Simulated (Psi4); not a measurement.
# GaHCl (SMILES [Cl][GaH]): a chain of runs, part 2 of 2

Psi4 1.11. Earlier steps stand in the parts before.

## Step 4: The excited states at TD-B3LYP/def2-SVP (density fitting, save jk yes) (run 3)

Contents of calc.in:

```
memory 1600 MB

molecule {
  0 2
  Cl     1.504906    -0.265466     0.809683
  Ga    -0.368816    -0.581925    -0.290517
  H     -1.247012     0.754526    -0.557062
}

set basis def2-SVP
set reference uks
set save_jk true

from psi4.driver.procrouting.response.scf_response import tdscf_excitations
E, wfn = energy('b3lyp', return_wfn=True)
states = tdscf_excitations(wfn, states=4, tda=False)
```

The run is started by

```console
$ psi4 -i calc.in -o calc.out -n 1
```

calc.out:

```text
Psi4 1.11 release

   => Loading Basis Set <=

    Name: DEF2-SVP
    Role: ORBITAL
    Keyword: BASIS

         ---------------------------------------------------------
                                   SCF
                              UKS Reference
                        1 Threads,   1525 MiB Core
         ---------------------------------------------------------

  ==> Geometry <==

    Molecular point group: cs
    Full point group: Cs

    Geometry (in Angstrom), charge = 0, multiplicity = 2:

       Center              X                  Y                   Z               Mass
    ------------   -----------------  -----------------  -----------------  -----------------
         CL           1.456821174249     0.200242321705     0.000000000000    34.968852682000
         GA          -0.715533780597    -0.119592670318     0.000000000000    68.925573500000
         H           -1.612173530237     1.231115620249     0.000000000000     1.007825032230

  Running in cs symmetry.

  Rotational constants: A =      7.99457  B =      0.14796  C =      0.14528 [cm^-1]
  Rotational constants: A = 239671.29258  B =   4435.84414  C =   4355.23727 [MHz]
  Nuclear repulsion =  139.903259064173795

  Charge       = 0
  Multiplicity = 2
  Electrons    = 49
  Nalpha       = 25
  Nbeta        = 24

  ==> Algorithm <==

  SCF Algorithm Type is DF.
  DIIS enabled.
  MOM disabled.
  Fractional occupation disabled.
  Guess Type is SAD.
  Energy threshold   = 1.00e-06
  Density threshold  = 1.00e-06
  Integral threshold = 1.00e-12

  ==> Primary Basis <==

  Basis Set: DEF2-SVP
    Blend: DEF2-SVP
    Number of shells: 23
    Number of basis functions: 55
    Number of Cartesian functions: 59
    Spherical Harmonics?: true
    Max angular momentum: 2

  ==> DFT Potential <==

   => LibXC <=

    Version 7.1.2

   => Composite Functional: B3LYP <=

    B3LYP Hyb-GGA Exchange-Correlation Functional

    Deriv               =              1
    GGA                 =           TRUE
    Meta                =          FALSE

    Exchange Hybrid     =           TRUE
    MP2 Hybrid          =          FALSE

   => Exchange Functionals <=

    0.0800   Slater exchange
    0.7200         Becke 88

   => Exact (HF) Exchange <=

    0.2000               HF

   => Correlation Functionals <=

    0.1900   Vosko, Wilk & Nusair (VWN5_RPA)
    0.8100   Lee, Yang & Parr

   => LibXC Density Thresholds  <==

    XC_HYB_GGA_XC_B3LYP:  1.00E-15

   => Molecular Quadrature <=

    Radial Scheme          =       TREUTLER
    Pruning Scheme         =           NONE
    Nuclear Scheme         =       TREUTLER

    Blocking Scheme        =         OCTREE
    BS radius alpha        =              1
    Pruning alpha          =              1
    Radial Points          =             75
    Spherical Points       =            302
    Total Points           =          64627
    Total Blocks           =            551
    Max Points             =            255
    Max Functions          =             54
    Weights Tolerance      =       1.00E-15

   => Loading Basis Set <=

    Name: (DEF2-SVP AUX)
    Role: JKFIT
    Keyword: DF_BASIS_SCF

  ==> Integral Setup <==

  DFHelper Memory: AOs need 0.011 GiB; user supplied 1.037 GiB.
  SCF_SUBTYPE=INCORE selected. In-core MEM_DF algorithm will be used.
  Using in-core AOs.

  ==> MemDFJK: Density-Fitted J/K Matrices <==

    J tasked:                   Yes
    K tasked:                   Yes
    wK tasked:                   No
    Memory [MiB]:              1062
    Algorithm:                 Core
    Schwarz Cutoff:           1E-12
    Mask sparsity (%):       2.1157
    Fitting Condition:        1E-10

   => Auxiliary Basis Set <=

  Basis Set: (DEF2-SVP AUX)
    Blend: DEF2-UNIVERSAL-JKFIT
    Number of shells: 104
    Number of basis functions: 412
    Number of Cartesian functions: 546
    Spherical Harmonics?: true
    Max angular momentum: 5

  Cached 100.0% of DFT collocation blocks in 0.080 [GiB].

  Minimum eigenvalue in the overlap matrix is 3.1301060706E-02.
  Reciprocal condition number of the overlap matrix is 9.5702996944E-03.
    Using symmetric orthogonalization.

  ==> Pre-Iterations <==

  SCF Guess: Superposition of Atomic Densities via on-the-fly atomic UHF (no occupation information).

   -------------------------
    Irrep   Nso     Nmo
   -------------------------
     A'        39      39
     A"        16      16
   -------------------------
    Total      55      55
   -------------------------

  ==> Iterations <==

                           Total Energy        Delta E     RMS |[F,P]|

   @DF-UKS iter SAD: -2381.76651142695528   -2.38177e+03   0.00000e+00
   @DF-UKS iter   1: -2383.40038830066123   -1.63388e+00   6.01665e-02 DIIS/ADIIS
   @DF-UKS iter   2: -2345.95531220649127    3.74451e+01   2.18469e-01 ADIIS
   @DF-UKS iter   3: -2383.81401012235528   -3.78587e+01   6.63167e-02 DIIS/ADIIS
   @DF-UKS iter   4: -2385.33222492375762   -1.51821e+00   2.19950e-03 DIIS/ADIIS
   @DF-UKS iter   5: -2385.33390841865867   -1.68349e-03   1.43758e-03 DIIS/ADIIS
   @DF-UKS iter   6: -2385.33660361362718   -2.69519e-03   5.03940e-04 DIIS/ADIIS
   @DF-UKS iter   7: -2385.33685574744277   -2.52134e-04   6.42402e-05 DIIS
   @DF-UKS iter   8: -2385.33686287505134   -7.12761e-06   3.07977e-05 DIIS
   @DF-UKS iter   9: -2385.33686452051643   -1.64547e-06   4.40318e-06 DIIS
   @DF-UKS iter  10: -2385.33686456431587   -4.37994e-08   1.44784e-06 DIIS
   @DF-UKS iter  11: -2385.33686456917394   -4.85807e-09   4.30500e-07 DIIS
  Energy and wave function converged.

  ==> Post-Iterations <==

   Electrons on quadrature grid:
      Nalpha   =   25.0000000796 ; deviation = 7.960e-08
      Nbeta    =   23.9999999518 ; deviation = -4.817e-08
      Ntotal   =   49.0000000314 ; deviation = 3.144e-08

   @Spin Contamination Metric:   4.205867615E-03
   @S^2 Expected:                7.500000000E-01
   @S^2 Observed:                7.542058676E-01
   @S   Expected:                5.000000000E-01
   @S   Observed:                5.000000000E-01

    Orbital Energies [Eh]
    ---------------------

    Alpha Occupied:

       1Ap  -372.552957     2Ap  -101.483094     3Ap   -45.936976
       1App  -40.702373     4Ap   -40.700710     5Ap   -40.699816
       6Ap    -9.437176     7Ap    -7.203370     2App   -7.198199
       8Ap    -7.197680     9Ap    -5.527073     3App   -3.815454
      10Ap    -3.810357    11Ap    -3.807228    12Ap    -0.871479
       4App   -0.864832    13Ap    -0.863816     5App   -0.862156
      14Ap    -0.859763    15Ap    -0.786192    16Ap    -0.453588
      17Ap    -0.354670     6App   -0.317225    18Ap    -0.314982
      19Ap    -0.222826

    Alpha Virtual:

       7App   -0.078025    20Ap     0.011719    21Ap     0.065717
      22Ap     0.092192    23Ap     0.228660    24Ap     0.248968
       8App    0.251606     9App    0.326763    25Ap     0.331605
      10App    0.345202    26Ap     0.421241    27Ap     0.451894
      28Ap     0.629240    29Ap     0.677968    11App    0.796501
      30Ap     0.802478    12App    0.826872    31Ap     0.836733
      32Ap     0.897827    13App    0.978044    33Ap     0.982103
      34Ap     1.245074    14App    1.512541    35Ap     1.548122
      36Ap     1.730860    15App    1.992197    37Ap     2.014750
      16App    2.025624    38Ap     2.095523    39Ap     2.313846

    Beta Occupied:

       1Ap  -372.551849     2Ap  -101.482123     3Ap   -45.936264
       1App  -40.702035     4Ap   -40.699809     5Ap   -40.698876
       6Ap    -9.436249     7Ap    -7.201113     2App   -7.197692
       8Ap    -7.196369     9Ap    -5.525025     3App   -3.813788
      10Ap    -3.808200    11Ap    -3.805822    12Ap    -0.869208
       4App   -0.862429    13Ap    -0.860455     5App   -0.860074
      14Ap    -0.856766    15Ap    -0.780456    16Ap    -0.433490
      17Ap    -0.333005     6App   -0.315416    18Ap    -0.308175

    Beta Virtual:

      19Ap    -0.129937     7App   -0.065711    20Ap     0.020505
      21Ap     0.084901    22Ap     0.097344    23Ap     0.241921
       8App    0.257851    24Ap     0.261979     9App    0.341107
      25Ap     0.356677    10App    0.360582    26Ap     0.434681
      27Ap     0.467623    28Ap     0.636385    29Ap     0.702218
      11App    0.800369    30Ap     0.805365    12App    0.831507
      31Ap     0.847575    32Ap     0.906744    13App    0.980168
      33Ap     0.990327    34Ap     1.250684    14App    1.549100
      35Ap     1.584166    36Ap     1.754597    15App    2.002686
      37Ap     2.026758    16App    2.031309    38Ap     2.102732
      39Ap     2.332873

    Final Occupation by Irrep:
             Ap   App
    DOCC [    18,    6 ]
    SOCC [     1,    0 ]
    NA   [    19,    6 ]
    NB   [    18,    6 ]

  @DF-UKS Final Energy: -2385.33686456917394

   => Energetics <=

    Nuclear Repulsion Energy =            139.9032590641737954
    One-Electron Energy =               -3598.2564610251320119
    Two-Electron Energy =                1156.4806630225102708
    DFT Exchange-Correlation Energy =     -83.4643256307259946
    Empirical Dispersion Energy =           0.0000000000000000
    VV10 Nonlocal Energy =                  0.0000000000000000
    Total Energy =                      -2385.3368645691739403

  UHF NO Occupations:
  HONO-2 :   17 Ap 1.9997800
  HONO-1 :   18 Ap 1.9982569
  HONO-0 :   19 Ap 1.0000000
  LUNO+0 :   20 Ap 0.0017431
  LUNO+1 :   21 Ap 0.0002200
  LUNO+2 :    7App 0.0000866
  LUNO+3 :   22 Ap 0.0000285

Computation Completed

Properties will be evaluated at   0.000000,   0.000000,   0.000000 [a0]

Properties computed using the SCF density matrix

 Multipole Moments:

 ------------------------------------------------------------------------------------
     Multipole            Electronic (a.u.)      Nuclear  (a.u.)        Total (a.u.)
 ------------------------------------------------------------------------------------

 L = 1.  Multiply by 2.5417464519 to convert [e a0] to [Debye]
 Dipole X            :         -2.5308978            1.8372659           -0.6936319
 Dipole Y            :         -1.9267798            1.7534056           -0.1733742
 Dipole Z            :          0.0000000            0.0000000            0.0000000
 Magnitude           :                                                    0.7149712

 ------------------------------------------------------------------------------------

	total time  =          4 seconds =       0.07 minutes

******************************************************************************************
**********                               WARNING                                **********
**********       The names of excited state variables changed between 1.5       **********
**********     and 1.6. For a quick solution, remove the symmetry specifier     **********
**********   from the variable name. For full details, see 'Notes on Psivars'   **********
**********                        in the documentation.                         **********
******************************************************************************************

         ---------------------------------------------------------
                         TDSCF excitation energies
         ---------------------------------------------------------

  ==> Options <==

     Residual threshold  : 1.0000e-04
     Initial guess       : denominators
     Reference           : UHF
     Solver type         : RPA (Hamiltonian)

  ==> Requested Excitations <==

      2 singlet states with Ap symmetry
      2 singlet states with App symmetry

  ==> Seeking the lowest 2 singlet states with Ap symmetry

                        Generalized Hamiltonian Solver

  ==> Options <==

    Max number of iterations        = 60
    Eigenvector tolerance           = 1.0000e-04
    Max number of expansion vectors = 400

  => Iterations <=
                              Max[D[value]]     Max[|R|]   # vectors
  HamiltonianSolver iter   1:   1.68432e-01  1.15980e-01      8
  HamiltonianSolver iter   2:   7.62498e-03  4.57044e-02     12
  HamiltonianSolver iter   3:   6.37997e-04  1.55445e-02     16
  HamiltonianSolver iter   4:   5.32032e-05  2.88540e-03     20
  HamiltonianSolver iter   5:   2.32764e-06  7.97536e-04     24
  HamiltonianSolver iter   6:   1.34782e-07  1.52642e-04     28
  HamiltonianSolver iter   7:   4.68894e-09  3.27781e-05     32      Converged

  ==> Seeking the lowest 2 singlet states with App symmetry

                        Generalized Hamiltonian Solver

  ==> Options <==

    Max number of iterations        = 60
    Eigenvector tolerance           = 1.0000e-04
    Max number of expansion vectors = 400

  => Iterations <=
                              Max[D[value]]     Max[|R|]   # vectors
  HamiltonianSolver iter   1:   1.41927e-01  9.45727e-02      8
  HamiltonianSolver iter   2:   4.06904e-03  2.91174e-02     12
  HamiltonianSolver iter   3:   2.70924e-04  4.62322e-03     16
  HamiltonianSolver iter   4:   5.87206e-06  5.10150e-04     20
  HamiltonianSolver iter   5:   5.17013e-08  5.73083e-05     24      Converged

******************************************************************************************
**********                               WARNING                                **********
**********  Length-gauge rotatory strengths are **NOT** gauge-origin invariant  **********
******************************************************************************************

                                    Excitation Energy         Total Energy        Oscillator Strength             Rotatory Strength
     #   Sym: GS->ES (Trans)        au              eV              au          au (length)    au (velocity)    au (length)    au (velocity)
    ---- -------------------- --------------- --------------- --------------- --------------- --------------- --------------- ---------------
     1     Ap->App (1 App)     0.09814         2.67043        -2385.23873      0.0182          0.0230          0.0000         -0.0000
     2      Ap->Ap (1 Ap)      0.13518         3.67837        -2385.20169      0.0101          0.0077          0.0000         -0.0000
     3     Ap->App (1 App)     0.14068         3.82817        -2385.19618      0.0025          0.0018          0.0000         -0.0000
     4      Ap->Ap (1 Ap)      0.16011         4.35691        -2385.17675      0.0201          0.0246          0.0000         -0.0000

Contributing excitations and de-excitations
Only contributions with abs(coeff) > 1.00e-01 will be printed:

Excited State    1 (1 App):   0.09814 au   464.29 nm f = 0.0182
Alpha orbitals:
  Sums of squares: Xssq =  9.906476e-01; Yssq =  4.988995e-04; Xssq - Yssq =  9.901487e-01
     19ap (a) ->   7app (a)    0.994539 (98.911%)
Beta orbitals:
  Sums of squares: Xssq =  1.216124e-02; Yssq =  2.309896e-03; Xssq - Yssq =  9.851340e-03

Excited State    2 (1 Ap):   0.13518 au   337.06 nm f = 0.0101
Alpha orbitals:
  Sums of squares: Xssq =  1.928242e-02; Yssq =  1.845585e-03; Xssq - Yssq =  1.743684e-02
Beta orbitals:
  Sums of squares: Xssq =  9.829304e-01; Yssq =  3.672390e-04; Xssq - Yssq =  9.825632e-01
     18ap (b) ->  19ap (b)   -0.984003 (96.826%)

Excited State    3 (1 App):   0.14068 au   323.87 nm f = 0.0025
Alpha orbitals:
  Sums of squares: Xssq =  7.229836e-03; Yssq =  5.823313e-04; Xssq - Yssq =  6.647505e-03
Beta orbitals:
  Sums of squares: Xssq =  9.936342e-01; Yssq =  2.817311e-04; Xssq - Yssq =  9.933525e-01
      6app (b) ->  19ap (b)   -0.994539 (98.911%)

Excited State    4 (1 Ap):   0.16011 au   284.57 nm f = 0.0201
Alpha orbitals:
  Sums of squares: Xssq =  7.343870e-02; Yssq =  4.649828e-03; Xssq - Yssq =  6.878888e-02
     19ap (a) ->  21ap (a)    0.153846 ( 2.367%)
      6app (a) ->   7app (a)    0.177604 ( 3.154%)
Beta orbitals:
  Sums of squares: Xssq =  9.317203e-01; Yssq =  5.092022e-04; Xssq - Yssq =  9.312111e-01
     17ap (b) ->  19ap (b)    0.955499 (91.298%)

******************************************************************************************
**********                               WARNING                                **********
**********       The names of excited state variables changed between 1.5       **********
**********     and 1.6. For a quick solution, remove the symmetry specifier     **********
**********   from the variable name. For full details, see 'Notes on Psivars'   **********
**********                        in the documentation.                         **********
******************************************************************************************

    Psi4 run time: 0:00:17.15
```

Wall time 19 s (1 thread of Intel Xeon Platinum 8259CL at 2.50GHz (Skylake/Cascade Lake), shared host); peak memory 0.3 GiB.

The roots found:

```
excited state  energy (eV)  strength  label
            1        2.670    0.0182  App 1
            2        3.678    0.0101   Ap 1
            3        3.828    0.0025  App 1
            4        4.357    0.0201   Ap 1
```

## Step 5: What came out

The summary covers parts 1 to 2.

```
                                                                               quantity             value
                                        run 1, UB3LYP/def2-SVP: total energy at the end    -2385.33686 Eh
                                                  run 1, UB3LYP/def2-SVP: dipole moment            1.82 D
                             run 1, UB3LYP/def2-SVP: HOMO energy (highest over α and β)          -6.06 eV
                              run 1, UB3LYP/def2-SVP: LUMO energy (lowest over α and β)          -3.54 eV
                                                           run 1, UB3LYP/def2-SVP: ⟨S²⟩             0.754
                                     run 2, UB3LYP/def2-SVP: lowest harmonic wavenumber          388 cm⁻¹
                                    run 2, UB3LYP/def2-SVP: highest harmonic wavenumber         1670 cm⁻¹
                                              run 2, UB3LYP/def2-SVP: zero-point energy       15.4 kJ/mol
         run 2, UB3LYP/def2-SVP: ideal-gas entropy at 600 K (symmetry number 1 as used)  72.6 cal/(mol K)
                            run 3, TD-B3LYP/def2-SVP: ground-state or mean-field energy    -2385.33686 Eh
                      run 3, TD-B3LYP/def2-SVP: dipole moment (B3LYP Kohn–Sham density)            1.82 D
run 3, TD-B3LYP/def2-SVP: HOMO energy (B3LYP Kohn–Sham orbitals) (highest over α and β)          -6.06 eV
 run 3, TD-B3LYP/def2-SVP: LUMO energy (B3LYP Kohn–Sham orbitals) (lowest over α and β)          -3.54 eV
                            run 3, TD-B3LYP/def2-SVP: ⟨S²⟩ of the reference determinant             0.754
                                     run 3, TD-B3LYP/def2-SVP: lowest excitation energy           2.67 eV
```

In words: The optimisation (run 1, UB3LYP/def2-SVP) took 4 steps and changed the energy by -0.012 eV. All 3 modes (run 2, UB3LYP/def2-SVP) are real, so the shape is a minimum at this level. The brightest of the 4 transitions from the ground state lies at 4.36 eV (285 nm, f = 0.020); the lowest, at 2.67 eV, has f = 0.018.
